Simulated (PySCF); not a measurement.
# C5H8OSi: a tour of settings, part 2 of 2

PySCF 2.14.0. Atoms count from 0.

### 4 J couplings: BLYP/6-31G

The job: settings as JSON, then the geometry in Å.

```
{"job": {"kind": "j", "xc": "BLYP", "basis": "6-31G", "scf": {"conv": 1e-07, "guess": "sap"}}, "charge": 0, "multiplicity": 1}
C      3.723392    -0.878086    -0.208746
C      2.868845    -0.060282    -0.425219
Si     1.515044     1.169620    -0.743549
O      0.049780     0.534564    -0.436584
C     -0.502248    -0.017533     0.666496
C     -1.755213    -0.449755     0.700889
C     -2.703667    -0.385861    -0.450598
H      4.475637    -1.591073    -0.024093
H      1.786093     2.326423     0.117144
H      1.359612     1.452845    -2.162614
H      0.145831    -0.092098     1.531534
H     -2.124585    -0.881771     1.618462
H     -3.577940     0.210963    -0.191228
H     -3.048573    -1.386244    -0.710328
H     -2.216423     0.056279    -1.314791
```

With the program's defaults for keys left out, this is: BLYP/6-31G indirect spin-spin coupling, non-relativistic, gas phase.

Log:

```text
final grid: 122152 points
cycle   1  E = -524.5244168147  dE =  3.204e+01  |g| = 7.413e+00  |ddm| = 3.546e+01
cycle   2  E = -458.7932411092  dE =  6.573e+01  |g| = 7.834e+00  |ddm| = 4.634e+01
cycle   3  E = -490.6528808733  dE = -3.186e+01  |g| = 8.333e+00  |ddm| = 4.058e+01
cycle   4  E = -557.1806132800  dE = -6.653e+01  |g| = 2.633e+00  |ddm| = 2.857e+01
cycle   5  E = -543.4826802494  dE =  1.370e+01  |g| = 4.264e+00  |ddm| = 1.583e+01
cycle   6  E = -559.2889386901  dE = -1.581e+01  |g| = 1.225e+00  |ddm| = 1.123e+01
cycle   7  E = -546.1232498977  dE =  1.317e+01  |g| = 4.705e+00  |ddm| = 9.795e+00
cycle   8  E = -546.0228934790  dE =  1.004e-01  |g| = 4.741e+00  |ddm| = 4.938e-01
cycle   9  E = -546.0857799120  dE = -6.289e-02  |g| = 4.717e+00  |ddm| = 1.141e-01
cycle  10  E = -546.8941042189  dE = -8.083e-01  |g| = 4.335e+00  |ddm| = 2.213e+00
cycle  11  E = -559.1685839010  dE = -1.227e+01  |g| = 1.462e+00  |ddm| = 9.690e+00
cycle  12  E = -559.6612725014  dE = -4.927e-01  |g| = 5.675e-01  |ddm| = 1.736e+00
cycle  13  E = -559.7385667441  dE = -7.729e-02  |g| = 2.281e-01  |ddm| = 6.632e-01
cycle  14  E = -559.7511529755  dE = -1.259e-02  |g| = 5.548e-02  |ddm| = 2.426e-01
cycle  15  E = -559.7516233876  dE = -4.704e-04  |g| = 3.251e-02  |ddm| = 7.288e-02
cycle  16  E = -559.7519056255  dE = -2.822e-04  |g| = 1.177e-02  |ddm| = 4.325e-02
cycle  17  E = -559.7519331569  dE = -2.753e-05  |g| = 5.244e-03  |ddm| = 1.725e-02
cycle  18  E = -559.7519393080  dE = -6.151e-06  |g| = 1.237e-03  |ddm| = 5.999e-03
cycle  19  E = -559.7519397295  dE = -4.214e-07  |g| = 2.491e-04  |ddm| = 1.836e-03
cycle  20  E = -559.7519397511  dE = -2.158e-08  |g| = 4.149e-05  |ddm| = 4.168e-04
converged SCF energy = -559.7519397511

Indirect spin-spin couplings (Hz)
  i      j    bonds     total        FC       PSO       DSO        SD
  0 C    1 C    1    144.102   140.955     3.050     0.097         -
  0 C    2 Si   2    -11.104    -9.849    -0.841     0.069    -0.484
  0 C    3 O    3     -0.774    -0.939     0.135     0.029         -
  0 C    7 H    1    225.472   225.661    -0.752     0.563         -
  0 C    8 H    3      4.944     5.004     0.241    -0.301         -
  0 C    9 H    3      5.065     5.167     0.222    -0.324         -
  1 C    2 Si   1    -64.114   -65.382     1.845    -0.116    -0.461
  1 C    3 O    2     -1.203    -1.283     0.080     0.000         -
  1 C    4 C    3     -0.190    -0.187    -0.016     0.014         -
  1 C    5 C    4      0.757     0.772     0.017    -0.032         -
  1 C    7 H    2     28.511    26.240     3.450    -1.179         -
  1 C    8 H    2     13.626    13.743    -0.040    -0.077         -
  1 C    9 H    2      8.103     8.280    -0.016    -0.161         -
  1 C   10 H    4      0.502     0.318    -0.024     0.208         -
  1 C   11 H    5     -0.442    -0.367     0.051    -0.126         -
  1 C   12 H    6      0.474     0.571     0.064    -0.162         -
  1 C   13 H    6      0.255     0.309     0.036    -0.091         -
  2 Si   3 O    1    -29.122   -24.043    -5.343     0.071     0.193
  2 Si   4 C    2      2.153     1.752     0.384     0.052    -0.035
  2 Si   5 C    3     -5.671    -5.141    -0.368     0.065    -0.227
  2 Si   7 H    3     -4.222    -4.320    -0.124     0.271    -0.049
  2 Si   8 H    1   -224.241  -225.052     1.696    -0.381    -0.503
  2 Si   9 H    1   -252.909  -253.706     1.687    -0.385    -0.505
  2 Si  10 H    3     -3.674    -3.780     0.063     0.019     0.023
  2 Si  11 H    4     -1.696    -1.719    -0.190     0.246    -0.033
  3 O    4 C    1      9.393     7.392     2.180    -0.179         -
  3 O    5 C    2     -7.687    -9.087     1.395     0.005         -
  3 O    6 C    3     -2.893    -3.114     0.239    -0.018         -
  3 O    7 H    4      0.569     0.442     0.005     0.123         -
  3 O    8 H    2     -3.916    -4.063     0.007     0.140         -
  3 O    9 H    2    -20.064   -20.092     0.021     0.008         -
  3 O   10 H    2     -1.921    -2.220     0.212     0.088         -
  3 O   11 H    3     -8.284    -8.865     0.328     0.253         -
  3 O   12 H    4     -0.337    -0.437     0.023     0.078         -
  3 O   13 H    4     -0.406    -0.507     0.022     0.079         -
  4 C    5 C    1     99.286   106.340    -7.294     0.241         -
  4 C    6 C    2     -3.040    -2.810    -0.203    -0.027         -
  4 C    8 H    3     -0.428    -0.289    -0.038    -0.100         -
  4 C    9 H    3      6.914     7.386    -0.000    -0.472         -
  4 C   10 H    1    178.511   176.937     0.362     1.212         -
  4 C   11 H    2      7.326     8.754    -1.122    -0.306         -
  4 C   12 H    3      7.901     8.136     0.091    -0.327         -
  4 C   13 H    3      7.792     8.024     0.095    -0.328         -
  4 C   14 H    3      5.752     6.042    -0.360     0.071         -
  5 C    6 C    1     53.162    53.871    -0.901     0.193         -
  5 C    8 H    4      0.586     0.763     0.050    -0.226         -
  5 C    9 H    4     -0.634    -0.403     0.025    -0.256         -
  5 C   10 H    2      6.141     7.551    -1.021    -0.388         -
  5 C   11 H    1    164.302   162.614     0.714     0.975         -
  5 C   12 H    2     -7.859    -7.841     0.127    -0.145         -
  5 C   13 H    2     -7.855    -7.836     0.122    -0.141         -
  5 C   14 H    2     -5.220    -5.035    -0.061    -0.124         -
  6 C    8 H    5     -0.218    -0.083     0.047    -0.181         -
  6 C   10 H    3      5.487     5.871     0.104    -0.488         -
  6 C   11 H    2      1.197     1.412     0.107    -0.322         -
  6 C   12 H    1    144.345   142.404     1.217     0.724         -
  6 C   13 H    1    144.236   142.298     1.213     0.725         -
  6 C   14 H    1    148.400   146.605     1.015     0.780         -
  7 H    8 H    4     -2.064    -1.201     0.273    -1.137         -
  7 H    9 H    4     -2.507    -1.603     0.268    -1.172         -
  7 H   10 H    6     -0.239     0.003     0.002    -0.245         -
  7 H   11 H    7     -0.365    -0.044     0.122    -0.443         -
  7 H   12 H    8     -0.376     0.015     0.190    -0.581         -
  7 H   13 H    8     -0.257     0.011     0.094    -0.362         -
  7 H   14 H    8     -0.340     0.001     0.107    -0.448         -
  8 H    9 H    2     12.998    15.137     0.166    -2.305         -
  8 H   10 H    4      0.375     0.195    -0.152     0.332         -
  8 H   11 H    5     -0.945    -0.381     0.245    -0.809         -
  8 H   14 H    6     -0.482     0.020     0.085    -0.587         -
  9 H   10 H    4     -1.828    -0.269     0.357    -1.916         -
  9 H   11 H    5     -0.589     0.279     0.341    -1.209         -
  9 H   12 H    6     -0.477    -0.135     0.167    -0.509         -
  9 H   13 H    6     -0.448    -0.123     0.159    -0.483         -
  9 H   14 H    6      0.388     0.029    -0.232     0.590         -
 10 H   11 H    3      6.888     7.251    -0.155    -0.208         -
 10 H   12 H    4     -3.735    -2.732     0.596    -1.600         -
 10 H   13 H    4     -3.646    -2.647     0.594    -1.593         -
 10 H   14 H    4     -1.810    -0.562     0.565    -1.812         -
 11 H   12 H    3      3.757     4.216     0.302    -0.762         -
 11 H   13 H    3      3.894     4.334     0.288    -0.728         -
 11 H   14 H    3     11.038    12.845     1.039    -2.846         -
 12 H   13 H    2    -20.894   -19.649     1.250    -2.494         -
 12 H   14 H    2    -16.819   -15.473     1.073    -2.419         -
 13 H   14 H    2    -16.829   -15.481     1.069    -2.417         -
```

Wall time 27 s (1 thread of Arm Neoverse N1, shared host).

The basis is not made for couplings: without tight functions at the nuclei these values are rough.

A choice of the couplings up to four bonds, sorted by the number of bonds, with means over like pairs; isotopes 13C, 1H, 17O, 29Si:

```
   pair  bonds  J (Hz)  Fermi contact (Hz)  dihedral (°)
 Si2–H8      1  -238.6              -239.4             –
  C0–H7      1   225.5               225.7             –
 C4–H10      1   178.5               176.9             –
 C5–H11      1   164.3               162.6             –
 C6–H12      1   145.7               143.8             –
  C0–C1      1   144.1               141.0             –
  C4–C5      1    99.3               106.3             –
 C1–Si2      1   -64.1               -65.4             –
  C5–C6      1    53.2                53.9             –
  C1–H7      2    28.5                26.2             –
H12–H13      2   -18.2               -16.9             –
  H8–H9      2    13.0                15.1             –
  O3–H8      2   -12.0               -12.1             –
 C0–Si2      2   -11.1                -9.8             –
  C1–H8      2    10.9                11.0             –
  O3–C5      2    -7.7                -9.1             –
 C4–H11      2     7.3                 8.8             –
 C5–H12      2    -7.0                -6.9             –
 O3–H11      3    -8.3                -8.9           180
 C4–H12      3     7.1                 7.4             –
H10–H11      3     6.9                 7.3             0
H11–H12      3     6.2                 7.1             –
 Si2–C5      3    -5.7                -5.1           178
 C6–H10      3     5.5                 5.9          -180
  C0–H8      3     5.0                 5.1             –
 Si2–H7      3    -4.2                -4.3             –
Si2–H10      3    -3.7                -3.8            -2
H10–H12      4    -3.1                -2.0             –
  H7–H8      4    -2.3                -1.4             –
Si2–H11      4    -1.7                -1.7             –
```

Means hide unlike values in this fixed geometry: O3–H8 from -20.1 to -3.9 Hz; C1–H8 from 8.1 to 13.6 Hz; H11–H12 from 3.8 to 11.0 Hz. They hold only if the pairs exchange fast.

The spin-dipole term was solved for some atoms only; pairs without it lack that part.

The response was solved for the nuclei of C, H, Si alone, so couplings that need other nuclei can be missing.

Quadrupole couplings from the field gradients of the same density:

```
atom  isotope  eQq/h (MHz)     η
  O3      17O       -9.225  0.11
```

Joined with the shifts from before (HF/cc-pVDZ, unscaled), the couplings predict the line list below for 500 MHz.

¹H NMR δ 6.35 (dq, J = 6.9, 3.1 Hz, 1H), 4.83 (quint, J = 6.4 Hz, 1H), 4.54 (d, J = 2.3 Hz, 2H), 2.23 (t, J = 2.3 Hz, 1H), 1.79 (dd, J = 6.2, 3.1 Hz, 3H). The letters are first-order; like nuclei with unlike couplings give more lines.

### 5 Shielding tensors: KT2/pcX-1

Same as in step 4 but for these lines:

```diff
@@ -1,2 +1,2 @@
-{"job": {"kind": "j", "xc": "BLYP", "basis": "6-31G", "scf": {"conv": 1e-07, "guess": "sap"}}, "charge": 0, "multiplicity": 1}
+{"job": {"kind": "nmr", "xc": "KT2", "basis": "pcX-1", "pop": false, "gauge": [0, 0, 0], "scf": {"max_cycle": 88}}, "charge": 0, "multiplicity": 1}
 C      3.723392    -0.878086    -0.208746
```

Method: KT2/pcX-1.

Log:

```text
KeyError: 'Element h (Z=1) not found in basis pcX-1 version 1'
```

Wall time 0.04 s (1 thread of Arm Neoverse N1, shared host).

Why it failed: The basis pcX-1 has no functions for an element of the molecule, so the input was refused before any integral. Cure: choose a basis that covers all elements.

### 6 NMR shieldings: PBE0/cc-pVDZ

The job: settings as JSON, then the geometry in Å.

```
{"job": {"kind": "nmr", "xc": "PBE0", "basis": "cc-pVDZ", "pop": true, "scf": {"max_cycle": 86}}, "charge": 0, "multiplicity": 1}
C      3.835094    -0.904429    -0.215008
C      2.954910    -0.062090    -0.437976
Si     1.560495     1.204709    -0.765855
O      0.051273     0.550601    -0.449682
C     -0.517315    -0.018059     0.686491
C     -1.807869    -0.463248     0.721916
C     -2.784777    -0.397437    -0.464116
H      4.609906    -1.638805    -0.024816
H      1.839676     2.396216     0.120658
H      1.400400     1.496430    -2.227492
H      0.150206    -0.094861     1.577480
H     -2.188323    -0.908224     1.667016
H     -3.685278     0.217292    -0.196965
H     -3.140030    -1.427831    -0.731638
H     -2.282916     0.057967    -1.354235
```

Method: GIAO PBE0/cc-pVDZ NMR shielding, non-relativistic, gas phase.

Log:

```text
final grid: 122152 points
cycle   1  E = -559.4670265855  dE =  5.035e-01  |g| = 6.519e-01  |ddm| = 7.105e+00
cycle   2  E = -559.3587663192  dE =  1.083e-01  |g| = 9.923e-01  |ddm| = 2.315e+00
cycle   3  E = -559.5560438895  dE = -1.973e-01  |g| = 1.273e-01  |ddm| = 1.337e+00
cycle   4  E = -559.5591655333  dE = -3.122e-03  |g| = 5.236e-02  |ddm| = 2.507e-01
cycle   5  E = -559.5597588157  dE = -5.933e-04  |g| = 2.557e-02  |ddm| = 1.012e-01
cycle   6  E = -559.5599226582  dE = -1.638e-04  |g| = 6.402e-03  |ddm| = 3.863e-02
cycle   7  E = -559.5599299355  dE = -7.277e-06  |g| = 3.411e-03  |ddm| = 1.083e-02
cycle   8  E = -559.5599330754  dE = -3.140e-06  |g| = 2.677e-04  |ddm| = 4.619e-03
cycle   9  E = -559.5599330908  dE = -1.534e-08  |g| = 1.033e-04  |ddm| = 5.802e-04
cycle  10  E = -559.5599330939  dE = -3.101e-09  |g| = 1.932e-05  |ddm| = 2.232e-04
cycle  11  E = -559.5599330940  dE = -9.709e-11  |g| = 3.682e-06  |ddm| = 3.594e-05
converged SCF energy = -559.5599330940

GIAO shielding tensors (ppm)
atom      isotropic    diamagn.    paramagn.     s11        s22        s33       span
  0 C       99.544     262.213    -162.669     22.380     28.179    248.071    225.691
  1 C      112.332     258.660    -146.328     20.916     28.758    287.321    266.405
  2 Si     460.111     883.308    -423.197    415.278    453.677    511.378     96.100
  3 O      231.350     391.675    -160.325    146.601    221.580    325.868    179.267
  4 C       51.982     255.973    -203.991    -42.999     82.952    115.994    158.992
  5 C       80.717     255.298    -174.582    -18.038    100.768    159.419    177.458
  6 C      178.992     245.933     -66.941    162.654    185.506    188.816     26.162
  7 H       28.716      32.183      -3.466     24.063     24.138     37.948     13.885
  8 H       25.830      27.882      -2.053     22.385     24.479     30.626      8.241
  9 H       25.979      28.195      -2.216     22.212     24.860     30.866      8.654
 10 H       24.413      32.956      -8.542     20.976     24.005     28.259      7.283
 11 H       25.969      31.026      -5.057     24.053     25.641     28.213      4.161
 12 H       29.401      26.408       2.992     25.637     26.872     35.693     10.056
 13 H       29.382      27.553       1.829     25.660     26.916     35.570      9.910
 14 H       28.220      31.310      -3.090     23.420     29.687     31.552      8.132
```

Wall time 28 s (1 thread of Arm Neoverse N1, shared host).

All coordinates were scaled by 1.03, so these values belong to a distorted geometry and are kept out of the summary. Its HOMO lies at -6.39 eV, against -9.00 eV in step 2 (HF/cc-pVDZ), a different level, so the two don't compare directly.

### 7 Outcome

This closing draws on all 2 parts.

| quantity | value |
| --- | --- |
| ¹³C shifts against TMS (HF/cc-pVDZ) | 137.6, 111.0, 101.0, 81.6, 11.1 ppm |
| ¹H shifts against TMS (HF/cc-pVDZ, means over atoms taken as alike) | 6.35, 4.83, 4.54, 2.23, 1.79 ppm |
| ²⁹Si shifts against TMS (HF/cc-pVDZ) | -48.3 ppm |
| ¹⁷O shifts against H2O (HF/cc-pVDZ) | 60.1 ppm |
| lowest singlet (PBE0/def2-SVPD) | 5.00 eV (248 nm), f = 0.002 |
| brightest single state of those computed | state 13, 7.77 eV, f = 0.218 |
| lowest triplet | 4.26 eV |
| largest coupling of the table (BLYP/6-31G) | ¹J(Si,H) Si2–H8, -238.6 Hz (mean over like pairs) |
| property runs in this session | 5, of which 1 failed and 1 gave unsound results |

**Reading.** Single values in the summary come from the first sound run of each kind (HF/cc-pVDZ; PBE0/def2-SVPD; BLYP/6-31G), which need not be the best level. At HF/cc-pVDZ: The widest tensor belongs to C1: span 264 ppm, with a paramagnetic part of -134 ppm. The first singlet state (HOMO→LUMO 0.99) lies at 5.00 eV and is weak; of the 25 states computed, the strongest absorption comes from state 13 at 7.77 eV. The lowest triplet lies 0.74 eV below the lowest singlet. At PBE0/def2-SVPD, states above −ε(HOMO) (6.60 eV) lie where TDDFT describes them poorly and they hang on the basis; the brightest is among them. In the run at BLYP/6-31G, the largest coupling of the table is Si2–H8 (mean over like pairs), -238.6 Hz, of which the Fermi-contact term gives -239.4 Hz. Couplings across rotatable bonds belong to this one conformer; where others are populated, the observed values are averages. Couplings from bases without tight functions are rough.
